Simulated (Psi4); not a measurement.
**GeCNClF (SMILES N#[C][Ge]([F])[Cl]): UBP86/def2-TZVP (density fitting, sweep point 3)**

Aim: the vertical doublet–quartet gap of GeCNClF at UBP86/def2-TZVP (density fitting, sweep point 3), from 2 runs. Input form: a Python script.

The results are computed with Psi4 1.11.

## 1. Starting point

GeCNClF has 5 atoms, charge 0, and is taken as a doublet. As SMILES, `N#[C][Ge]([F])[Cl]`. Geometry: relaxed at PBE0-D4/def2-TZVP.

Bond lengths: N1–C2 1.153 Å, C2–Ge3 1.929 Å, Ge3–F4 1.725 Å, Ge3–Cl5 2.128 Å. Angles: N1–C2–Ge3 173.2°, C2–Ge3–F4 104.9°, C2–Ge3–Cl5 108.6°, F4–Ge3–Cl5 108.1°.

## 2. A single-point energy at UBP86/def2-TZVP (density fitting, sweep point 3)

The input, job.py:

```python
import psi4

psi4.set_memory('1600 MB')
psi4.set_num_threads(1)
psi4.core.set_output_file('run.log', False)

m = psi4.geometry("""
0 2
N      1.169800    -1.332900     1.557000
C      0.647700    -0.755000     0.707300
Ge    -0.063200     0.127200    -0.853400
F     -1.722100    -0.343000    -0.913400
Cl     0.017500     2.230100    -0.539000
symmetry c1
""")

psi4.set_options({
    'reference': 'uks',
    'puream': True,
    'scf_type': 'df',
    'dft_radial_points': 99,
    'dft_spherical_points': 590,
    'maxiter': 100,
})

result = psi4.energy("bp86/def2-TZVP")
print(f'total energy {result:.8f} hartree = {result * 27.211386:.5f} eV')
```

Launch:

```console
python job.py
```

run.log:

```text
=> Loading Basis Set <=

    Name: DEF2-TZVP
    Role: ORBITAL
    Keyword: BASIS

         ---------------------------------------------------------
                                   SCF
                              UKS Reference
                        1 Threads,   1525 MiB Core
         ---------------------------------------------------------

  ==> Geometry <==

    Molecular point group: c1
    Full point group: C1

    Geometry (in Angstrom), charge = 0, multiplicity = 2:

       Center              X                  Y                   Z               Mass
    ------------   -----------------  -----------------  -----------------  -----------------
         N            1.251830632000    -1.678244999067     2.005337279894    14.003074004430
         C            0.729730632000    -1.100344999067     1.155637279894    12.000000000000
         GE           0.018830632000    -0.218144999067    -0.405062720106    73.921177761000
         F           -1.640069368000    -0.688344999067    -0.465062720106    18.998403162730
         CL           0.099530632000     1.884755000933    -0.090662720106    34.968852682000

  Running in c1 symmetry.

  Rotational constants: A =      0.12480  B =      0.06913  C =      0.04960 [cm^-1]
  Rotational constants: A =   3741.46464  B =   2072.56857  C =   1487.09486 [MHz]
  Nuclear repulsion =  409.391810612873996

  Charge       = 0
  Multiplicity = 2
  Electrons    = 71
  Nalpha       = 36
  Nbeta        = 35

  ==> Algorithm <==

  SCF Algorithm Type is DF.
  DIIS enabled.
  MOM disabled.
  Fractional occupation disabled.
  Guess Type is SAD.
  Energy threshold   = 1.00e-06
  Density threshold  = 1.00e-06
  Integral threshold = 1.00e-12

  ==> Primary Basis <==

  Basis Set: DEF2-TZVP
    Blend: DEF2-TZVP
    Number of shells: 62
    Number of basis functions: 178
    Number of Cartesian functions: 205
    Spherical Harmonics?: true
    Max angular momentum: 3

  ==> DFT Potential <==

   => LibXC <=

    Version 7.1.2

   => Composite Functional: BP86 <=

    BP86 GGA Exchange-Correlation Functional

    Deriv               =              1
    GGA                 =           TRUE
    Meta                =          FALSE

    Exchange Hybrid     =          FALSE
    MP2 Hybrid          =          FALSE

   => Exchange Functionals <=

    1.0000     XC_GGA_X_B88

   => Correlation Functionals <=

    1.0000     XC_GGA_C_P86

   => LibXC Density Thresholds  <==

    XC_GGA_C_P86:  1.00E-15
    XC_GGA_X_B88:  1.00E-15

   => Molecular Quadrature <=

    Radial Scheme          =       TREUTLER
    Pruning Scheme         =           NONE
    Nuclear Scheme         =       TREUTLER

    Blocking Scheme        =         OCTREE
    BS radius alpha        =              1
    Pruning alpha          =              1
    Radial Points          =             99
    Spherical Points       =            590
    Total Points           =         275585
    Total Blocks           =           2061
    Max Points             =            256
    Max Functions          =            163
    Weights Tolerance      =       1.00E-15

   => Loading Basis Set <=

    Name: (DEF2-TZVP AUX)
    Role: JKFIT
    Keyword: DF_BASIS_SCF

  ==> Integral Setup <==

  DFHelper Memory: AOs need 0.148 GiB; user supplied 0.183 GiB.
  SCF_SUBTYPE=INCORE selected. In-core MEM_DF algorithm will be used.
  Using in-core AOs.

  ==> MemDFJK: Density-Fitted J/K Matrices <==

    J tasked:                   Yes
    K tasked:                    No
    wK tasked:                   No
    Memory [MiB]:               187
    Algorithm:                 Core
    Schwarz Cutoff:           1E-12
    Mask sparsity (%):       7.0698
    Fitting Condition:        1E-10

   => Auxiliary Basis Set <=

  Basis Set: (DEF2-TZVP AUX)
    Blend: DEF2-UNIVERSAL-JKFIT
    Number of shells: 173
    Number of basis functions: 623
    Number of Cartesian functions: 801
    Spherical Harmonics?: true
    Max angular momentum: 5

  Cached 100.0% of DFT collocation blocks in 0.934 [GiB].

  Minimum eigenvalue in the overlap matrix is 4.5520135503E-04.
  Reciprocal condition number of the overlap matrix is 8.4090210806E-05.
    Using symmetric orthogonalization.

  ==> Pre-Iterations <==

  SCF Guess: Superposition of Atomic Densities via on-the-fly atomic UHF (no occupation information).

   -------------------------
    Irrep   Nso     Nmo
   -------------------------
     A        178     178
   -------------------------
    Total     178     178
   -------------------------

  ==> Iterations <==

                           Total Energy        Delta E     RMS |[F,P]|

   @DF-UKS iter SAD: -2726.93282025638155   -2.72693e+03   0.00000e+00
   @DF-UKS iter   1: -2728.35000399220326   -1.41718e+00   1.83552e-02 DIIS/ADIIS
   @DF-UKS iter   2: -2708.51109973085659    1.98389e+01   6.68853e-02 DIIS/ADIIS
   @DF-UKS iter   3: -2729.29492756611126   -2.07838e+01   1.19915e-02 DIIS/ADIIS
   @DF-UKS iter   4: -2729.58504474386564   -2.90117e-01   7.14357e-03 DIIS/ADIIS
   @DF-UKS iter   5: -2730.30936398065751   -7.24319e-01   1.33667e-03 DIIS/ADIIS
   @DF-UKS iter   6: -2730.30880415095498    5.59830e-04   1.15847e-03 DIIS/ADIIS
   @DF-UKS iter   7: -2730.33133792345461   -2.25338e-02   2.91829e-04 DIIS/ADIIS
   @DF-UKS iter   8: -2730.33271430851255   -1.37639e-03   9.34860e-05 DIIS
   @DF-UKS iter   9: -2730.33282827554331   -1.13967e-04   3.04598e-05 DIIS
   @DF-UKS iter  10: -2730.33283410011927   -5.82458e-06   2.11836e-05 DIIS
   @DF-UKS iter  11: -2730.33283855184209   -4.45172e-06   6.44103e-06 DIIS
   @DF-UKS iter  12: -2730.33283924574744   -6.93905e-07   1.18564e-06 DIIS
   @DF-UKS iter  13: -2730.33283929686513   -5.11177e-08   4.07426e-07 DIIS
  Energy and wave function converged.

  ==> Post-Iterations <==

   Electrons on quadrature grid:
      Nalpha   =   36.0000002500 ; deviation = 2.500e-07
      Nbeta    =   35.0000002751 ; deviation = 2.751e-07
      Ntotal   =   71.0000005250 ; deviation = 5.250e-07

   @Spin Contamination Metric:   1.489452465E-03
   @S^2 Expected:                7.500000000E-01
   @S^2 Observed:                7.514894525E-01
   @S   Expected:                5.000000000E-01
   @S   Observed:                5.000000000E-01

    Orbital Energies [Eh]
    ---------------------

    Alpha Occupied:

       1A   -397.280829     2A   -100.755942     3A    -49.280236
       4A    -43.893844     5A    -43.892760     6A    -43.892594
       7A    -24.299719     8A    -14.036323     9A     -9.957068
      10A     -9.221159    11A     -7.042597    12A     -7.035201
      13A     -7.034359    14A     -6.068581    15A     -4.285998
      16A     -4.284089    17A     -4.283376    18A     -1.206590
      19A     -1.193380    20A     -1.191965    21A     -1.190952
      22A     -1.189824    23A     -1.087097    24A     -0.860463
      25A     -0.794937    26A     -0.579924    27A     -0.464061
      28A     -0.428066    29A     -0.403772    30A     -0.383870
      31A     -0.355582    32A     -0.350013    33A     -0.342825
      34A     -0.334829    35A     -0.328054    36A     -0.258046

    Alpha Virtual:

      37A     -0.095091    38A     -0.091462    39A     -0.015812
      40A      0.009292    41A      0.014313    42A      0.074724
      43A      0.104848    44A      0.153435    45A      0.167490
      46A      0.182297    47A      0.191111    48A      0.204762
      49A      0.228602    50A      0.244665    51A      0.255030
      52A      0.271672    53A      0.281103    54A      0.318066
      55A      0.324497    56A      0.342982    57A      0.347171
      58A      0.394718    59A      0.417456    60A      0.431714
      61A      0.454815    62A      0.458276    63A      0.493213
      64A      0.500616    65A      0.529629    66A      0.568615
      67A      0.587964    68A      0.605577    69A      0.634066
      70A      0.667580    71A      0.681725    72A      0.719738
      73A      0.768704    74A      0.801540    75A      0.824330
      76A      0.902131    77A      0.933570    78A      0.937288
      79A      0.958664    80A      0.985212    81A      0.996475
      82A      1.027059    83A      1.043818    84A      1.099201
      85A      1.167289    86A      1.182462    87A      1.185276
      88A      1.226274    89A      1.255460    90A      1.281181
      91A      1.319288    92A      1.382618    93A      1.399572
      94A      1.413181    95A      1.626880    96A      1.634412
      97A      1.656033    98A      1.668282    99A      1.734050
     100A      1.751771   101A      1.775928   102A      1.795402
     103A      1.904995   104A      1.916404   105A      1.944790
     106A      1.963653   107A      1.967850   108A      1.995259
     109A      2.036987   110A      2.095537   111A      2.109109
     112A      2.113283   113A      2.171288   114A      2.196788
     115A      2.239356   116A      2.243338   117A      2.261914
     118A      2.325003   119A      2.346220   120A      2.447233
     121A      2.522424   122A      2.547949   123A      2.551418
     124A      2.586186   125A      2.655434   126A      2.669032
     127A      2.699505   128A      2.750096   129A      2.780415
     130A      2.818383   131A      2.867478   132A      2.887762
     133A      2.894959   134A      2.915179   135A      3.148405
     136A      3.180268   137A      3.217394   138A      3.279198
     139A      3.304901   140A      3.345507   141A      3.375674
     142A      3.791861   143A      3.841267   144A      3.842552
     145A      3.889291   146A      4.026967   147A      4.337843
     148A      4.342079   149A      4.472646   150A      4.475320
     151A      4.616556   152A      4.828488   153A      4.867378
     154A      4.886536   155A      5.257961   156A      5.353352
     157A      5.368114   158A      5.647647   159A      6.069609
     160A      6.705648   161A      6.706682   162A      6.710470
     163A      6.720365   164A      6.741733   165A      6.754680
     166A      6.795370   167A      8.100089   168A      8.115790
     169A      8.325042   170A      8.359749   171A      8.676441
     172A     10.477647   173A     10.491551   174A     10.778971
     175A     22.231802   176A     24.773539   177A     31.625564
     178A     56.412798

    Beta Occupied:

       1A   -397.279752     2A   -100.754823     3A    -49.279797
       4A    -43.892813     5A    -43.892103     6A    -43.892078
       7A    -24.296981     8A    -14.035328     9A     -9.955244
      10A     -9.220138    11A     -7.040341    12A     -7.033894
      13A     -7.033656    14A     -6.067202    15A     -4.283858
      16A     -4.282744    17A     -4.281947    18A     -1.203824
      19A     -1.190863    20A     -1.188036    21A     -1.187763
      22A     -1.186912    23A     -1.081826    24A     -0.857779
      25A     -0.789208    26A     -0.569035    27A     -0.455797
      28A     -0.421214    29A     -0.395775    30A     -0.380250
      31A     -0.349845    32A     -0.347090    33A     -0.340054
      34A     -0.331074    35A     -0.325464

    Beta Virtual:

      36A     -0.215729    37A     -0.086926    38A     -0.083591
      39A     -0.003469    40A      0.022945    41A      0.032288
      42A      0.076996    43A      0.111555    44A      0.169301
      45A      0.176061    46A      0.191670    47A      0.197300
      48A      0.208973    49A      0.236394    50A      0.253326
      51A      0.261081    52A      0.277317    53A      0.286798
      54A      0.323874    55A      0.327747    56A      0.347892
      57A      0.355720    58A      0.403193    59A      0.424142
      60A      0.436778    61A      0.461378    62A      0.465397
      63A      0.498357    64A      0.510561    65A      0.536495
      66A      0.573719    67A      0.593621    68A      0.609732
      69A      0.639714    70A      0.672290    71A      0.691592
      72A      0.728605    73A      0.778605    74A      0.806459
      75A      0.845039    76A      0.910705    77A      0.947246
      78A      0.956365    79A      0.977287    80A      0.999027
      81A      1.002974    82A      1.043335    83A      1.071683
      84A      1.111036    85A      1.184332    86A      1.187874
      87A      1.190679    88A      1.239647    89A      1.271846
      90A      1.286510    91A      1.331795    92A      1.387284
      93A      1.405497    94A      1.419681    95A      1.629932
      96A      1.639712    97A      1.661142    98A      1.672883
      99A      1.741181   100A      1.758489   101A      1.780883
     102A      1.799092   103A      1.909855   104A      1.922232
     105A      1.949680   106A      1.967709   107A      1.971132
     108A      2.001077   109A      2.043270   110A      2.103463
     111A      2.112038   112A      2.116324   113A      2.177063
     114A      2.200969   115A      2.247342   116A      2.252473
     117A      2.268699   118A      2.332021   119A      2.350644
     120A      2.455522   121A      2.533892   122A      2.553240
     123A      2.556675   124A      2.602118   125A      2.665354
     126A      2.677025   127A      2.714416   128A      2.754660
     129A      2.785797   130A      2.825472   131A      2.876265
     132A      2.893600   133A      2.900752   134A      2.923829
     135A      3.155249   136A      3.186446   137A      3.220334
     138A      3.284350   139A      3.310981   140A      3.352119
     141A      3.381415   142A      3.809236   143A      3.843742
     144A      3.844898   145A      3.894267   146A      4.031240
     147A      4.340809   148A      4.345116   149A      4.475400
     150A      4.478086   151A      4.621636   152A      4.833765
     153A      4.869627   154A      4.891549   155A      5.262482
     156A      5.357793   157A      5.370882   158A      5.651425
     159A      6.074521   160A      6.710592   161A      6.711017
     162A      6.713817   163A      6.724456   164A      6.748099
     165A      6.759881   166A      6.801809   167A      8.105897
     168A      8.121897   169A      8.335179   170A      8.365826
     171A      8.685535   172A     10.480073   173A     10.493488
     174A     10.782926   175A     22.234656   176A     24.775582
     177A     31.626922   178A     56.416251

    Final Occupation by Irrep:
              A
    DOCC [    35 ]
    SOCC [     1 ]
    NA   [    36 ]
    NB   [    35 ]

  @DF-UKS Final Energy: -2730.33283929686513

   => Energetics <=

    Nuclear Repulsion Energy =            409.3918106128739964
    One-Electron Energy =               -4608.8692487387170331
    Two-Electron Energy =                1599.5195193041295170
    DFT Exchange-Correlation Energy =    -130.3749204751514981
    Empirical Dispersion Energy =           0.0000000000000000
    VV10 Nonlocal Energy =                  0.0000000000000000
    Total Energy =                      -2730.3328392968651315

  UHF NO Occupations:
  HONO-2 :   34  A 1.9999105
  HONO-1 :   35  A 1.9995615
  HONO-0 :   36  A 1.0000000
  LUNO+0 :   37  A 0.0004385
  LUNO+1 :   38  A 0.0000895
  LUNO+2 :   39  A 0.0000723
  LUNO+3 :   40  A 0.0000344

Computation Completed

Properties will be evaluated at   0.000000,   0.000000,   0.000000 [a0]

Properties computed using the SCF density matrix

 Multipole Moments:

 ------------------------------------------------------------------------------------
     Multipole            Electronic (a.u.)      Nuclear  (a.u.)        Total (a.u.)
 ------------------------------------------------------------------------------------

 L = 1.  Multiply by 2.5417464519 to convert [e a0] to [Debye]
 Dipole X            :         -1.1748575            1.2758956            0.1010381
 Dipole Y            :         -0.5654914            0.9737854            0.4082940
 Dipole Z            :         -5.2327613            4.3130105           -0.9197508
 Magnitude           :                                                    1.0113625

 ------------------------------------------------------------------------------------

	total time  =         16 seconds =       0.27 minutes
```

On the terminal:

```text
total energy -2730.33283930 hartree = -74296.14080 eV
```

Wall time 17 s (1 thread of Intel Xeon 6975P-C (Granite Rapids), shared host); peak memory 1.3 GiB.

(Part 1 of 2 ends here.)
